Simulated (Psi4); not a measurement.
**ClF2HSi (SMILES F[SiH](F)Cl), step by step**

Aim: a geometry optimisation (BLYP-D4/3-21G), then vibrational wavenumbers of ClF2HSi. 

The results are computed with Psi4 1.11.

### Step 1. The molecule

The species is ClF2HSi (5 atoms), typed as a singlet with charge 0. SMILES: `F[SiH](F)Cl`. The start is not the relaxed shape. The run starts from this shape.

Bond lengths: F1–Si2 1.680 Å, Si2–F3 1.488 Å, Si2–Cl4 1.986 Å, Si2–H5 1.507 Å. Angles: F1–Si2–F3 108.0°, F1–Si2–Cl4 108.7°, F3–Si2–Cl4 108.0°, F1–Si2–H5 110.0°, F3–Si2–H5 112.2°, Cl4–Si2–H5 109.9°.

### Step 2. A structure relaxation at BLYP-D4/3-21G (density fitting) (run 1)

Input file job.py:

```python
import psi4

psi4.set_memory(1600000000)
psi4.set_num_threads(1)
psi4.core.set_output_file('run.log', False)

m = psi4.geometry("""
0 1
F     -0.407570    -0.619318     1.478532
Si     0.112296     0.029709     0.018908
F     -0.007100     1.510630     0.106460
Cl    -1.099608    -0.598679    -1.423898
H      1.524402    -0.411353    -0.268737
units angstrom
symmetry c1
""")

psi4.set_options({
    'basis': '3-21G',
    'reference': 'rks',
    'geom_maxiter': 60,
})

E, wfn = psi4.optimize('blyp-d4', molecule=m, return_wfn=True)
print(f'total energy {E:.8f} hartree = {E * 27.211386:.5f} eV')
print(m.to_string(dtype='xyz', units='Angstrom'))
```

Started as:

```
$ python job.py
```

run.log:

```text
gradient() will perform analytic gradient computation.

   => Loading Basis Set <=

    Name: 3-21G
    Role: ORBITAL
    Keyword: BASIS

   => BLYP-D4(BJ,EEQ)ATM: Empirical Dispersion <=

        a1 =       0.444889
        a2 =       4.093301
       alp =      16.000000
        s6 =       1.000000
        s8 =       2.340767
        s9 =       1.000000
        ga =       3.000000
        gc =       2.000000
        wf =       6.000000

         ---------------------------------------------------------
                                   SCF
                              RKS Reference
                        1 Threads,   1525 MiB Core
         ---------------------------------------------------------

  ==> Geometry <==

    Molecular point group: c1
    Full point group: C1

    Geometry (in Angstrom), charge = 0, multiplicity = 1:

       Center              X                  Y                   Z               Mass
    ------------   -----------------  -----------------  -----------------  -----------------
         F            0.000982259161    -0.584153665154     1.669032601320    18.998403162730
         SI           0.520848259161     0.064873334846     0.209408601320    27.976926534650
         F            0.401452259161     1.545794334846     0.296960601320    18.998403162730
         CL          -0.691055740839    -0.563514665154    -1.233397398680    34.968852682000
         H            1.932954259161    -0.376188665154    -0.078236398680     1.007825032230

  Running in c1 symmetry.

  Rotational constants: A =      0.23197  B =      0.11936  C =      0.08740 [cm^-1]
  Rotational constants: A =   6954.33735  B =   3578.46663  C =   2620.17472 [MHz]
  Nuclear repulsion =  232.180566343462857

  Charge       = 0
  Multiplicity = 1
  Electrons    = 50
  Nalpha       = 25
  Nbeta        = 25

  ==> Algorithm <==

[... 127 lines left out ...]
   @DF-RKS iter   6:  -945.21316138428097   -4.48489e-05   7.74944e-05 DIIS
[... 48 lines left out ...]
    VV10 Nonlocal Energy =                  0.0000000000000000
[... 272 lines left out ...]
   @DF-RKS iter   1:  -945.24128689907263   -2.87857e-02   9.66013e-04 DIIS/ADIIS
[... 26 lines left out ...]
    Nuclear Repulsion Energy =            224.3253686056617084
[... 120 lines left out ...]
	   Step    Total Energy     Delta E     Max Force     RMS Force      Max Disp      RMS Disp
[... 102 lines left out ...]
   @DF-RKS iter   9:  -945.24587727295273   -3.29692e-12   3.65892e-09 DIIS
[... 40 lines left out ...]
 Dipole Z            :          0.9152824           -0.7981183            0.1171641
[... 196 lines left out ...]
   @DF-RKS iter   5:  -945.24630615724982   -1.26088e-07   5.53169e-06 DIIS
[... 26 lines left out ...]
    VV10 Nonlocal Energy =                  0.0000000000000000
[... 210 lines left out ...]
   @DF-RKS iter   1:  -945.24635894150640   -2.92580e-03   6.10627e-05 DIIS
[... 26 lines left out ...]
    Two-Electron Energy =                 652.5142808654021565
[... 190 lines left out ...]
    Weights Tolerance      =       1.00E-15
[... 43 lines left out ...]
  @DF-RKS Final Energy:  -945.24637237879199
[... 119 lines left out ...]
	Measures of convergence in internal coordinates in au.
[... 106 lines left out ...]
  Energy and wave function converged.
[... 104 lines left out ...]
    Weights Tolerance      =       1.00E-15
[... 36 lines left out ...]
	        --- Internal Coordinate Step in ANG or DEG, aJ/ANG or AJ/DEG ---
	-------------------------------------------------------------------------------
	           Coordinate      Previous         Force          Change          New
	           ----------      --------        ------          ------        ------
	               R(1,2)       1.64732       -0.00036       -0.00007       1.64726
	               R(2,3)       1.64746       -0.00112       -0.00008       1.64738
	               R(2,4)       2.15794        0.00168        0.00060       2.15854
[... 18 lines of this table left out ...]
	           O(5,2,3,4)     -53.75330       -0.00000       -0.02545     -53.77874
	-------------------------------------------------------------------------------

	                                 ==> Convergence Check <==

	Measures of convergence in internal coordinates in au.

	Criteria marked as inactive (o), active & met (*), and active & unmet ( ).

	----------------------------------------------------------------------------------------------
	   Step    Total Energy     Delta E     Max Force     RMS Force      Max Disp      RMS Disp
	----------------------------------------------------------------------------------------------
	  Convergence Criteria     1.00e-06 *    3.00e-04 *             o    1.20e-03 *             o
	----------------------------------------------------------------------------------------------
	     7    -945.24637438   -2.00e-06      2.04e-04 *    5.60e-05 o    1.14e-03 *    5.51e-04 o  ~
	----------------------------------------------------------------------------------------------

Next Geometry in Ang
	Fragment 1 (Ang)

	    F   0.0249113574  -0.5494780333   1.6955848747
	   Si   0.5485561835   0.0495442254   0.2532177570
	    F   0.4256662207   1.6866189501   0.3901191755
	   Cl  -0.7390055084  -0.6461224160  -1.3334545392
	    H   1.9252573515  -0.3884343289  -0.0746704434

    Final optimized geometry and variables:
    Molecular point group: c1
    Full point group: C1

    Geometry (in Angstrom), charge = 0, multiplicity = 1:

    F            0.024926162232    -0.549446649241     1.695379923666
    SI           0.548370541194     0.049408408748     0.252793606120
    F            0.425806071653     1.686544858608     0.390211727706
    CL          -0.739096614873    -0.646119240014    -1.333195708375
    H            1.925379444513    -0.388258980814    -0.074392724536

[set-up sections that repeat, and orbital energies of the middle runs, are left out above]
```

Standard output:

```text
Some dependencies such as QCElemental have not yet finished migration to pydantic v2. If issues are encountered please downgrade pydantic or upgrade QCElemental as appropriate
	Previous geometry is closer to target in internal coordinates, so using that one.

	Best geometry has RMS(Delta(q)) = 1.33e-06

Optimizer: Optimization complete!
total energy -945.24637438 hartree = -25721.46396 eV
5
0 1 ClF2HSi
F                     0.024926162232    -0.549446649241     1.695379923666
Si                    0.548370541194     0.049408408748     0.252793606120
F                     0.425806071653     1.686544858608     0.390211727706
Cl                   -0.739096614873    -0.646119240014    -1.333195708375
H                     1.925379444513    -0.388258980814    -0.074392724536
```

Wall time 22 s (1 thread of Intel Xeon Platinum 8259CL at 2.50GHz (Skylake/Cascade Lake), shared host); peak memory 0.36 GiB.

Step by step:

```
step  energy from the first frame kept (eV)  largest force (eV/Å)
   0                                 0.0000                8.7737
   1                                -0.7895                2.4290
   2                                -0.8901                0.7009
   3                                -0.9017                0.2448
   4                                -0.9033                0.0989
   5                                -0.9035                0.0464
   6                                -0.9036                0.0213
```

After the run. Bond lengths: F1–Si2 1.647 Å, Si2–F3 1.647 Å, Si2–Cl4 2.158 Å, Si2–H5 1.481 Å. Angles: F1–Si2–F3 105.3°, F1–Si2–Cl4 109.7°, F3–Si2–Cl4 109.7°, F1–Si2–H5 112.4°, F3–Si2–H5 112.4°, Cl4–Si2–H5 107.3°.

### Step 3. Vibrational wavenumbers at BLYP-D4/3-21G (density fitting) (run 2)

Input file input.in:

```
memory 1600 MB

molecule molecule1 {
  0 1
  F     -0.383626    -0.584611     1.504879
  Si     0.139818     0.014244     0.062293
  F      0.017254     1.651381     0.199711
  Cl    -1.147649    -0.681284    -1.523696
  H      1.516827    -0.423423    -0.264893
}

set reference rks
set t 298.15
set rotational_symmetry_number 1

e, wfn = freq("blyp-d4/3-21G", return_wfn=True)
print_variables()
```

Started as:

```
$ psi4 input.in input.out -n 1
```

input.out:

```text
Psi4 1.11 release

         ----------------------------------------------------------
                                   FINDIF
         ----------------------------------------------------------

  Using finite-differences of gradients to determine vibrational frequencies and
  normal modes. Resulting frequencies are only valid at stationary points.
    Generating geometries for use with 3-point formula.
    Displacement size will be 5.00e-03.
    Number of atoms is 5.
    Number of irreps is 1.
    Number of SALCs is 12.
    Translations projected? 1. Rotations projected? 0.
    Index of SALCs per irrep:
      1 :  0  1  2  3  4  5  6  7  8  9  10  11
    Number of SALCs per irrep:
      Irrep 1: 12
    Number of geometries (including reference) is 25.
    Number of displacements per irrep:
      Irrep 1: 24
 25 displacements needed ...

  //>>>>>>>>>>>>>>>>>>>>>>>>>>>>>>>>>>>//
  //    FiniteDifference Computations  //
  //<<<<<<<<<<<<<<<<<<<<<<<<<<<<<<<<<<<//

    -----------------------------------------------------------------------
                               Psi4 1.11 release

    h
    h
    h

    -----------------------------------------------------------------------

    Memory:     1.5 GiB
    Threads:    1
                ecpint, einsums, f̶o̶r̶t̶e̶, gauxc, gcp, g̶d̶m̶a̶, geometric, g̶p̶u̶_̶d̶f̶c̶c̶,
                i̶n̶t̶e̶g̶r̶a̶t̶o̶r̶x̶x̶, i̶p̶i̶, libefp, m̶d̶i̶, m̶p̶2̶d̶, m̶r̶c̶c̶, ooo,
                o̶p̶e̶n̶f̶e̶r̶m̶i̶o̶n̶p̶s̶i̶4̶, pcmsolver, p̶s̶i̶4̶f̶o̶c̶k̶c̶i̶, p̶s̶i̶x̶a̶s̶,
                p̶y̶e̶i̶n̶s̶u̶m̶s̶, r̶e̶s̶p̶, s̶i̶m̶i̶n̶t̶, s̶n̶s̶m̶p̶2̶,
                v̶2̶r̶d̶m̶_̶c̶a̶s̶s̶c̶f̶

gradient() will perform analytic gradient computation.

   => Loading Basis Set <=

    Name: 3-21G
    Role: ORBITAL
    Keyword: BASIS

   => BLYP-D4(BJ,EEQ)ATM: Empirical Dispersion <=

[... 422 lines left out ...]
  Energy and wave function converged.
[... 355 lines left out ...]
   @DF-RKS iter SAD:  -944.84250425978178   -9.44843e+02   0.00000e+00
[... 204 lines left out ...]
    Two-Electron Energy =                 652.2846300686137511
[... 341 lines left out ...]
   @DF-RKS iter   5:  -945.24635149241010   -9.10392e-04   1.33880e-04 DIIS/ADIIS
[... 220 lines left out ...]
    Total Energy =                       -945.2463741859055517
[... 325 lines left out ...]
   @DF-RKS iter  10:  -945.24637377187287   -1.03682e-10   3.89699e-09 DIIS
[... 354 lines left out ...]
                           Total Energy        Delta E     RMS |[F,P]|
[... 205 lines left out ...]
    One-Electron Energy =               -1746.3540537130529628
[... 357 lines left out ...]
   @DF-RKS iter   3:  -945.24244953960533   -2.80980e-01   1.79216e-03 DIIS/ADIIS
[... 204 lines left out ...]
    VV10 Nonlocal Energy =                  0.0000000000000000
[... 341 lines left out ...]
   @DF-RKS iter   8:  -945.24637436215914   -6.45207e-09   8.15360e-07 DIIS
[... 260 lines left out ...]
    Weights Tolerance      =       1.00E-15
[... 307 lines left out ...]
    Final Occupation by Irrep:
[... 349 lines left out ...]
   @DF-RKS iter   1:  -945.15647500414173   -3.13958e-01   1.10577e-02 DIIS/ADIIS
[... 220 lines left out ...]
    One-Electron Energy =               -1746.3648544574252810
[... 450 lines left out ...]
  "SCF TOTAL ENERGY"                                =>    -945.246374380082
[... 6 lines left out ...]
  Array Variable Map:
  ----------------------------------------------------------------------------
  "-D GRADIENT"                                     =>       0.000028208731 ... 0.000077863962 5 by 3
  "BLYP-D4 DIPOLE GRADIENT"                         =>      -0.427893474476 ... -0.265963759586 15 by 3
  "BLYP-D4 TOTAL GRADIENT"                          =>       0.000050652560 ... 0.000025603482 5 by 3
  "BLYP-D4 TOTAL HESSIAN"                           =>       0.056386072189 ... 0.031315739285 15 by 15
  "BLYP-D4(BJ,EEQ)ATM DISPERSION CORRECTION GRADIENT" =>       0.000028208731 ... 0.000077863962 5 by 3
  "CURRENT DIPOLE"                                  =>       0.793722854688 ... 0.160795769412 1 by 3
  "CURRENT DIPOLE GRADIENT"                         =>      -0.427893474476 ... -0.265963759586 15 by 3
  "CURRENT GRADIENT"                                =>       0.000050652560 ... 0.000025603482 5 by 3
  "CURRENT HESSIAN"                                 =>       0.056386072189 ... 0.031315739285 15 by 15
  "DFT TOTAL GRADIENT"                              =>       0.000050652560 ... 0.000025603482 5 by 3
  "DISPERSION CORRECTION GRADIENT"                  =>       0.000028208731 ... 0.000077863962 5 by 3
  "SCF DIPOLE"                                      =>       0.793722854688 ... 0.160795769412 1 by 3
  "SCF TOTAL ENERGIES"                              =>    -944.842664496354 ... -945.246374380082 1 by 11
  "SCF TOTAL GRADIENT"                              =>       0.000050652560 ... 0.000025603482 5 by 3

    Psi4 run time: 0:01:18.54

[set-up sections that repeat, and orbital energies of the middle runs, are left out above]
```

Standard output:

```text
Warning: used thermodynamics relations inappropriate for low-frequency modes: ['200.4718' '247.3828' '335.0106' '481.7397']
```

Run time: 80 s. Hardware: 1 thread of Intel Xeon Platinum 8259CL at 2.50GHz (Skylake/Cascade Lake), shared host; peak memory 0.34 GiB.

### Step 4. Summary of results

```
                                                                       quantity             value
                                  run 1, BLYP-D4/3-21G: total energy at the end     -945.24637 Eh
                                            run 1, BLYP-D4/3-21G: dipole moment            2.06 D
                                              run 1, BLYP-D4/3-21G: HOMO energy          -7.97 eV
                                              run 1, BLYP-D4/3-21G: LUMO energy          -1.38 eV
                                            run 1, BLYP-D4/3-21G: HOMO–LUMO gap           6.59 eV
                                        run 1, BLYP-D4/3-21G: dispersion energy     -21.98 kJ/mol
                               run 2, BLYP-D4/3-21G: lowest harmonic wavenumber          200 cm⁻¹
                              run 2, BLYP-D4/3-21G: highest harmonic wavenumber         2279 cm⁻¹
                                        run 2, BLYP-D4/3-21G: zero-point energy       41.9 kJ/mol
run 2, BLYP-D4/3-21G: ideal-gas entropy at 298.15 K (symmetry number 1 as used)  72.6 cal/(mol K)
```

What this shows: The optimisation (run 1, BLYP-D4/3-21G) took 7 steps and changed the energy by -0.904 eV. All 9 modes are real, so the shape is a minimum at this level.
